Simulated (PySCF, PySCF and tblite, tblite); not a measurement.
# C₅H₈O₂: conformers and averaged spectra, part 3 of 3

PySCF and tblite. Atoms count from 0. Earlier steps stand in the parts before.

### 14 Couplings, conformer 3: B3LYP/6-31G*+pcJ-1

Job settings and geometry (Å):

```
{"job": {"xc": "B3LYP", "basis": {"default": "6-31G*", "H": "pcJ-1"}, "nuclei": ["H", "F", "P", "Si", "B"], "kind": "j"}, "charge": 0, "multiplicity": 1}
C      2.739885    -0.131437     0.368560
C      1.877195    -1.015488    -0.109658
C      0.429795    -0.754735    -0.277163
O     -0.353886    -1.583622    -0.672298
O      0.089030     0.499651     0.046042
C     -1.291220     0.842511    -0.066865
C     -2.072983     0.423768     1.170301
H      2.422941     0.854433     0.664199
H      3.785804    -0.363992     0.479466
H      2.175296    -2.010346    -0.408366
H     -1.706162     0.357837    -0.956967
H     -1.304714     1.927292    -0.192598
H     -3.103217     0.755536     1.079204
H     -2.058815    -0.658828     1.268580
H     -1.633364     0.865410     2.061505
```

Output:

```text
coarse grid: 12568 points
cycle   1  E = -345.6711243195  dE =  9.956e-01  |g| = 9.476e-01  |ddm| = 3.452e+00
cycle   2  E = -345.2530286743  dE =  4.181e-01  |g| = 1.737e+00  |ddm| = 2.087e+00
cycle   3  E = -345.8243084892  dE = -5.713e-01  |g| = 3.502e-01  |ddm| = 1.581e+00
cycle   4  E = -345.8486011423  dE = -2.429e-02  |g| = 9.680e-02  |ddm| = 3.355e-01
cycle   5  E = -345.8500498200  dE = -1.449e-03  |g| = 3.553e-02  |ddm| = 8.405e-02
cycle   6  E = -345.8503357769  dE = -2.860e-04  |g| = 7.091e-03  |ddm| = 3.159e-02
cycle   7  E = -345.8503460065  dE = -1.023e-05  |g| = 3.130e-03  |ddm| = 7.537e-03
cycle   8  E = -345.8503483467  dE = -2.340e-06  |g| = 7.850e-04  |ddm| = 2.724e-03
final grid: 121432 points
cycle   9  E = -345.7927977620  dE = -3.370e-05  |g| = 6.671e-03  |ddm| = 2.276e-02
cycle  10  E = -345.7927895141  dE =  8.248e-06  |g| = 8.944e-03  |ddm| = 1.222e-02
cycle  11  E = -345.7928083973  dE = -1.888e-05  |g| = 1.997e-03  |ddm| = 7.922e-03
cycle  12  E = -345.7928092078  dE = -8.105e-07  |g| = 3.783e-04  |ddm| = 1.747e-03
cycle  13  E = -345.7928092305  dE = -2.268e-08  |g| = 1.591e-04  |ddm| = 3.930e-04
cycle  14  E = -345.7928092351  dE = -4.639e-09  |g| = 4.412e-05  |ddm| = 1.436e-04
cycle  15  E = -345.7928092355  dE = -4.399e-10  |g| = 1.111e-05  |ddm| = 3.889e-05
converged SCF energy = -345.7928092355

Indirect spin-spin couplings (Hz)
  i      j    bonds     total        FC       PSO       DSO        SD
  7 H    8 H    2      0.047     0.811     2.735    -3.499         -
  7 H    9 H    3     17.341    18.932     1.644    -3.235         -
  7 H   10 H    6     -0.361    -0.052     0.680    -0.988         -
  7 H   12 H    7     -0.240    -0.022     0.493    -0.712         -
  8 H    9 H    3     11.862    12.366     0.235    -0.739         -
  8 H   10 H    6     -0.425    -0.025     0.783    -1.183         -
  8 H   11 H    6     -0.291     0.024     0.639    -0.954         -
  8 H   12 H    7     -0.323    -0.028     0.627    -0.922         -
  8 H   13 H    7     -0.259     0.001     0.478    -0.738         -
  8 H   14 H    7     -0.191     0.004     0.362    -0.558         -
  9 H   10 H    5     -0.406    -0.031     0.776    -1.152         -
  9 H   11 H    5     -0.221     0.259     1.001    -1.480         -
  9 H   12 H    6     -0.234     0.100     0.743    -1.077         -
  9 H   13 H    6     -0.168     0.011     0.353    -0.532         -
  9 H   14 H    6     -0.274     0.012     0.587    -0.873         -
 10 H   11 H    2    -10.940   -10.514     1.697    -2.123         -
 10 H   12 H    3      2.032     2.088     0.329    -0.385         -
 10 H   13 H    3      5.312     5.318     0.116    -0.122         -
 10 H   14 H    3     13.525    14.440     1.859    -2.774         -
 11 H   12 H    3      2.347     2.439     0.386    -0.478         -
 11 H   13 H    3     13.989    14.934     1.876    -2.821         -
 11 H   14 H    3      4.552     4.668     0.383    -0.499         -
 12 H   13 H    2    -14.844   -14.342     2.113    -2.614         -
 12 H   14 H    2    -14.293   -13.760     2.199    -2.733         -
 13 H   14 H    2    -12.668   -12.206     2.032    -2.493         -
```

Run time: 19 s. Hardware: 1 thread of Arm Neoverse V2, shared host.

Key values: HOMO -7.41 eV, LUMO -1.19 eV; dipole 2.08 D.

### 15 Couplings, conformer 4: B3LYP/6-31G*+pcJ-1

Job settings and geometry (Å):

```
{"job": {"xc": "B3LYP", "basis": {"default": "6-31G*", "H": "pcJ-1"}, "nuclei": ["H", "F", "P", "Si", "B"], "kind": "j"}, "charge": 0, "multiplicity": 1}
C     -2.447844    -0.962943    -0.505853
C     -2.283359     0.193403     0.118891
C     -0.963444     0.786331     0.429136
O     -0.820385     1.842661     0.996683
O      0.059704     0.030106     0.015949
C      1.366231     0.539653     0.281778
C      2.384428    -0.446005    -0.259452
H     -1.602745    -1.547289    -0.828349
H     -3.427240    -1.360529    -0.713231
H     -3.117251     0.795124     0.450620
H      1.478615     0.677725     1.363328
H      1.467101     1.521220    -0.195498
H      2.263337    -1.412631     0.222029
H      2.251022    -0.572399    -1.330473
H      3.387417    -0.076436    -0.067470
```

Output:

```text
coarse grid: 12568 points
cycle   1  E = -345.6708344090  dE =  9.980e-01  |g| = 9.506e-01  |ddm| = 3.453e+00
cycle   2  E = -345.2513827282  dE =  4.195e-01  |g| = 1.740e+00  |ddm| = 2.090e+00
cycle   3  E = -345.8262766006  dE = -5.749e-01  |g| = 3.427e-01  |ddm| = 1.570e+00
cycle   4  E = -345.8494439586  dE = -2.317e-02  |g| = 9.759e-02  |ddm| = 3.319e-01
cycle   5  E = -345.8509327458  dE = -1.489e-03  |g| = 3.494e-02  |ddm| = 8.442e-02
cycle   6  E = -345.8512105147  dE = -2.778e-04  |g| = 6.955e-03  |ddm| = 3.117e-02
cycle   7  E = -345.8512202631  dE = -9.748e-06  |g| = 3.101e-03  |ddm| = 7.244e-03
final grid: 121432 points
cycle   8  E = -345.7930842132  dE = -2.805e-05  |g| = 7.994e-03  |ddm| = 2.126e-02
cycle   9  E = -345.7930577969  dE =  2.642e-05  |g| = 1.330e-02  |ddm| = 1.695e-02
cycle  10  E = -345.7930996158  dE = -4.182e-05  |g| = 2.181e-03  |ddm| = 1.092e-02
cycle  11  E = -345.7931005881  dE = -9.722e-07  |g| = 4.050e-04  |ddm| = 1.673e-03
cycle  12  E = -345.7931006126  dE = -2.457e-08  |g| = 1.972e-04  |ddm| = 4.310e-04
cycle  13  E = -345.7931006213  dE = -8.629e-09  |g| = 5.091e-05  |ddm| = 1.967e-04
cycle  14  E = -345.7931006219  dE = -6.355e-10  |g| = 7.848e-06  |ddm| = 5.429e-05
converged SCF energy = -345.7931006219

Indirect spin-spin couplings (Hz)
  i      j    bonds     total        FC       PSO       DSO        SD
  7 H    8 H    2      0.084     0.847     2.733    -3.496         -
  7 H    9 H    3     17.359    18.950     1.644    -3.236         -
  7 H   10 H    6     -0.414    -0.157     0.552    -0.809         -
  7 H   11 H    6     -0.412    -0.155     0.551    -0.808         -
  7 H   12 H    7      0.191    -0.001    -0.468     0.660         -
  7 H   13 H    7      0.192    -0.001    -0.469     0.662         -
  7 H   14 H    7     -0.178     0.008     0.429    -0.615         -
  8 H    9 H    3     11.864    12.370     0.240    -0.746         -
  8 H   10 H    6     -0.539    -0.159     0.740    -1.120         -
  8 H   11 H    6     -0.538    -0.158     0.740    -1.121         -
  8 H   12 H    7     -0.180    -0.001     0.352    -0.530         -
  8 H   13 H    7     -0.180    -0.001     0.352    -0.530         -
  8 H   14 H    7     -0.282    -0.004     0.604    -0.882         -
  9 H   10 H    5     -0.382    -0.008     0.777    -1.151         -
  9 H   11 H    5     -0.383    -0.008     0.778    -1.153         -
  9 H   12 H    6     -0.316    -0.005     0.626    -0.937         -
  9 H   13 H    6     -0.315    -0.004     0.626    -0.937         -
  9 H   14 H    6     -0.163     0.163     0.717    -1.043         -
 10 H   11 H    2    -12.531   -12.273     1.529    -1.788         -
 10 H   12 H    3      4.969     5.064     0.318    -0.413         -
 10 H   13 H    3     14.738    15.680     1.888    -2.830         -
 10 H   14 H    3      2.274     2.358     0.360    -0.444         -
 11 H   12 H    3     14.744    15.686     1.888    -2.829         -
 11 H   13 H    3      4.967     5.061     0.318    -0.411         -
 11 H   14 H    3      2.283     2.367     0.358    -0.441         -
 12 H   13 H    2    -13.024   -12.529     2.129    -2.624         -
 12 H   14 H    2    -14.384   -13.826     2.227    -2.785         -
 13 H   14 H    2    -14.394   -13.836     2.226    -2.784         -
```

Wall time 19 s (1 thread of Arm Neoverse V2, shared host).

This run: HOMO -7.36 eV, LUMO -1.17 eV; dipole 2.24 D.

### 16 The ensemble: properties at KT2/pcSseg-1 in chloroform

Job settings and geometry (Å):

```
{"job": {"study": "conf", "smiles": "C=CC(=O)OCC", "search": {"seed": 4370, "n_embed": 150, "ff_keep": 22, "window": 3.0, "nmax": 10, "temps": [150, 200, 250, 298.15, 400], "t_ref": 298.15, "order": 0.001}, "level": {"nmr": {"xc": "KT2", "basis": "pcSseg-1", "solvent": "chloroform"}, "sp": {"xc": "B3LYP", "basis": "def2-SVP", "solvent": "chloroform"}, "j": {"xc": "B3LYP", "basis": {"default": "6-31G*", "H": "pcJ-1"}, "nuclei": ["H", "F", "P", "Si", "B"]}}, "kind": "conf"}, "charge": 0, "multiplicity": 1}
C      3.251457     0.063792     0.156264
C      2.033980     0.369634    -0.266561
C      0.835742    -0.260862     0.329458
O      0.841742    -1.077864     1.217176
O     -0.281454     0.195977    -0.249804
C     -1.512744    -0.336775     0.238046
C     -2.652161     0.299978    -0.534854
H      3.383167    -0.655771     0.948129
H      4.137062     0.509785    -0.262525
H      1.841534     1.081760    -1.054425
H     -1.588545    -0.124141     1.310730
H     -1.501363    -1.425363     0.109860
H     -2.640511     1.377982    -0.398564
H     -2.552426     0.083145    -1.594982
H     -3.599895    -0.093287    -0.178837
```

Output:

```text
conformer  sym    E(xTB)   E(DFT)   G(298.15 K)  weight  dipole/D
    1     C1      0.000    0.000    0.023   0.3281    1.771
    2     Cs      0.481    0.062    0.000   0.3410    1.935
    3     C1      0.738    0.477    0.441   0.1621    2.504
    4     Cs      1.184    0.503    0.416   0.1688    2.666

mean shielding (ppm) by class
class atoms           150 K      200 K      250 K   298.15 K      400 K
  0 C  0             55.627     55.646     55.659     55.669     55.682
  1 C  1             58.443     58.339     58.268     58.219     58.153
  2 C  2             22.592     22.707     22.785      22.84     22.913
  3 O  3            -32.348    -35.002    -36.857    -38.138    -39.894
  4 O  4            106.814    108.422    109.531    110.292    111.333
  5 C  5            121.419     121.44    121.452     121.46     121.47
  6 C  6            169.459     169.46    169.463    169.465     169.47
  7 H  7             24.896     24.903     24.909     24.912     24.917
  8 H  8             25.461     25.455     25.451     25.448     25.445
  9 H  9             25.428     25.435     25.439     25.443     25.447
 10 H  10,11         27.124     27.124     27.124     27.125     27.125
 11 H  12,13,14       30.24      30.24      30.24      30.24      30.24
```

It took 2.7 min on 1 thread of Arm Neoverse V2, shared host. This counts the runs that the step sums up.

The search (ETKDG and KDG, MMFF94s, GFN2-xTB) embedded 150 structures, kept 4 distinct ones after the force field and 4 after xTB; 4 were carried on (window 3.0 kcal/mol at the search's own energies). Energies: B3LYP/def2-SVP in chloroform with D3(BJ).

Conformer by conformer (298 K):

| no. | group | mirror pair | ΔE xTB | ΔE DFT | ΔG | weight (%) | μ (D) | C0–C1–C2–O4 (°) | O3–C2–O4–C5 (°) | C2–O4–C5–C6 (°) | A, B, C (GHz) |
| --- | --- | --- | --- | --- | --- | --- | --- | --- | --- | --- | --- |
| 1 | C1 | yes | 0.00 | 0.00 | 0.02 | 32.8 | 1.77 | -179 | 1 | 84 | 7.21, 1.48, 1.37 |
| 2 | Cs | no | 0.48 | 0.06 | 0.00 | 34.1 | 1.94 | 180 | 0 | 180 | 8.25, 1.36, 1.19 |
| 3 | C1 | yes | 0.74 | 0.48 | 0.44 | 16.2 | 2.50 | 3 | 1 | 83 | 5.22, 1.74, 1.46 |
| 4 | Cs | no | 1.18 | 0.50 | 0.42 | 16.9 | 2.67 | 0 | 0 | -180 | 4.75, 1.74, 1.30 |

Energies in kcal/mol. ΔG holds xTB vibrations and rotation, symmetry numbers and mirror pairs.

Weights (%) by temperature:

| no. | 150 K | 200 K | 250 K | 298 K | 400 K |
| --- | --- | --- | --- | --- | --- |
| 2 | 41.9 | 38.1 | 35.7 | 34.1 | 32.0 |
| 1 | 39.4 | 36.6 | 34.4 | 32.8 | 30.6 |
| 4 | 10.0 | 13.2 | 15.4 | 16.9 | 18.9 |
| 3 | 8.7 | 12.2 | 14.6 | 16.2 | 18.5 |

How the weights hang on the way they are made:

| scheme | 2 | 1 | 4 | 3 | mean μ (D) |
| --- | --- | --- | --- | --- | --- |
| DFT free energy | 34 | 33 | 17 | 16 | 2.10 |
| DFT energy, symmetry counted | 21 | 47 | 10 | 21 | 2.05 |
| DFT energy alone | 32 | 36 | 15 | 16 | 2.08 |
| xTB energy, symmetry counted | 14 | 63 | 4 | 18 | 1.97 |
| xTB free energy | 26 | 50 | 8 | 16 | 2.00 |
| lowest conformer only | 100 | 0 | 0 | 0 | 1.94 |
| equal weights | 25 | 25 | 25 | 25 | 2.22 |
| conformers found from three starts alone | 0 | 67 | 0 | 33 | 2.01 |

Shifts against references run at the same level (13C TMS 186.2, 1H TMS 31.60 ppm of shielding), by class of atoms, at 298 K:

| atoms | environment | no. 2 | no. 1 | no. 4 | average |
| --- | --- | --- | --- | --- | --- |
| C2 | ester carbonyl carbon | 164.0 | 163.8 | 162.4 | 163.4 |
| C0 | β carbon of a C=C–C=O unit | 130.5 | 130.8 | 130.2 | 130.5 |
| C1 | α carbon of a C=C–C=O unit | 127.3 | 127.7 | 128.8 | 128.0 |
| C5 | sp3 CH2 bonded to O | 65.3 | 64.3 | 65.0 | 64.7 |
| C6 | methyl carbon | 16.1 | 17.4 | 16.0 | 16.7 |
| H7 | hydrogen on a β carbon of a C=C–C=O unit | 6.72 | 6.74 | 6.61 | 6.69 |
| H9 | hydrogen on an α carbon of a C=C–C=O unit | 6.20 | 6.20 | 6.07 | 6.16 |
| H8 | hydrogen on a β carbon of a C=C–C=O unit | 6.11 | 6.14 | 6.21 | 6.16 |
| H10, H11 | hydrogen on an sp3 CH2 bonded to O | 4.36 | 4.62 | 4.32 | 4.48 |
| H12, H13, H14 | hydrogen on a methyl carbon | 1.42 | 1.30 | 1.44 | 1.36 |
| O3 | ester carbonyl oxygen | -29.3 (σ) | -19.9 (σ) | -69.8 (σ) | -38.1 (σ) |
| O4 | ester alkoxy oxygen | 101.7 (σ) | 103.0 (σ) | 125.5 (σ) | 110.3 (σ) |

Couplings (Hz, B3LYP/6-31G*+pcJ-1; one pair named for each class), from conformers that hold 100 % of the weight:

| pair | bonds | no. 2 | no. 1 | no. 4 | average |
| --- | --- | --- | --- | --- | --- |
| H12–H13 | 2 | -13.9 | -13.9 | -13.9 | -13.9 |
| H10–H11 | 2 | -12.8 | -10.9 | -12.5 | -11.8 |
| H7–H9 | 3 | 17.2 | 17.2 | 17.4 | 17.3 |
| H8–H9 | 3 | 11.4 | 11.3 | 11.9 | 11.5 |
| H10–H12 | 3 | 7.3 | 7.0 | 7.3 | 7.2 |

Effective distances for nuclear Overhauser effects, ⟨r⁻⁶⟩^(−1/6) over all pairs of two classes (Å): H7···H8 1.84; H8···H9 2.49; H10···H12 2.61; H7···H9 3.07.

### 17 What came out

The summary covers parts 1 to 3.

| quantity | value |
| --- | --- |
| conformers | 4; the first in weight is no. 2 (Cs), 34 % at 298 K |
| root-mean-square dipole | 2.13 D |
| averaged 13C shifts (KT2/pcSseg-1 in chloroform) | 163.4, 130.5, 128.0, 64.7, 16.7 ppm |
| averaged 1H shifts (KT2/pcSseg-1 in chloroform) | 6.69, 6.16, 6.16, 4.48, 1.36 ppm |

At 298 K conformer 2 holds 34 % of the ensemble (42 % at 150 K, 32 % at 400 K). Among conformers over 5 %, H10, H11 differ by 0.29 ppm, while the average moves by 0.00 ppm from 150 to 400 K.
